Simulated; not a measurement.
Crystal: PtSe.

```
Pt Se
1.0
     0.00000    2.79841    2.79841
     2.79841    0.00000    2.79841
     2.79841    2.79841    0.00000
Pt Se
1 1
Direct
  0.50000 0.50000 0.50000
  0.00000 0.00000 0.00000
```

The cell comes from a database or a generator and needn't be the stable form of this composition.

```yaml
Program: an electronic-structure code
Task: relaxation of cell and atoms
Functional: HSEsol
Potentials_or_basis: built-in PAW
Cutoff: "420 eV (not typed: the program's choice for these potentials)"
k_mesh: 4 × 4 × 4
Occupations: fermi-dirac, width 0.05 eV
Spin: no spin polarisation
```

At the start: volume 21.91 Å³/atom.

**Question.** Where does the relaxation end?

**Answer.** It ends after 6 steps and the volume is 17.47 Å³/atom (-20.3 %); space group Fm-3m (No. 225, to 0.05 Å).

Step by step:
```
step  energy change (eV)  largest force (eV/Å)  volume (Å³)
   1              0.0000                0.0000        43.83
   2             -0.5897                0.0000        37.73
   3             -0.6228                0.0000        32.97
   4             -0.6838                0.0000        35.06
   5             -0.6841                0.0000        34.93
   6             -0.6816                0.0000        34.93
```

Final structure:
```xyz
2
Lattice="0.0000 2.5946 2.5946 2.5946 0.0000 2.5946 2.5946 2.5946 0.0000" Properties=species:S:1:pos:R:3 pbc="T T T"
Pt    2.5946    2.5946    2.5946
Se    0.0000    0.0000    0.0000
```

Caveat: the k mesh is coarse (spacing up to 0.49 Å⁻¹), so the values aren't converged, least of all with exact exchange; the volume moved by over 15 %; the plane-wave basis is chosen anew once the cell has moved, so the energies of steps on either side of that aren't comparable; the PAW data sets come from PBE, with cores solved anew for the run's functional, which leaves a small shift of forces and pressure.

A run of the HSEsol cell relaxation behind this (2 atoms in its input) needed 50 s on 2 threads of Intel Xeon Platinum 8223CL (Skylake/Cascade Lake), with a peak memory of 0.8 GiB. Launch command: `dft run input.yaml --threads 2 --pin off --max-ram 5632MiB --backend cpu --events-out ev --progress --plain --runs-dir out`. The host was shared with other jobs. The program was a development build.
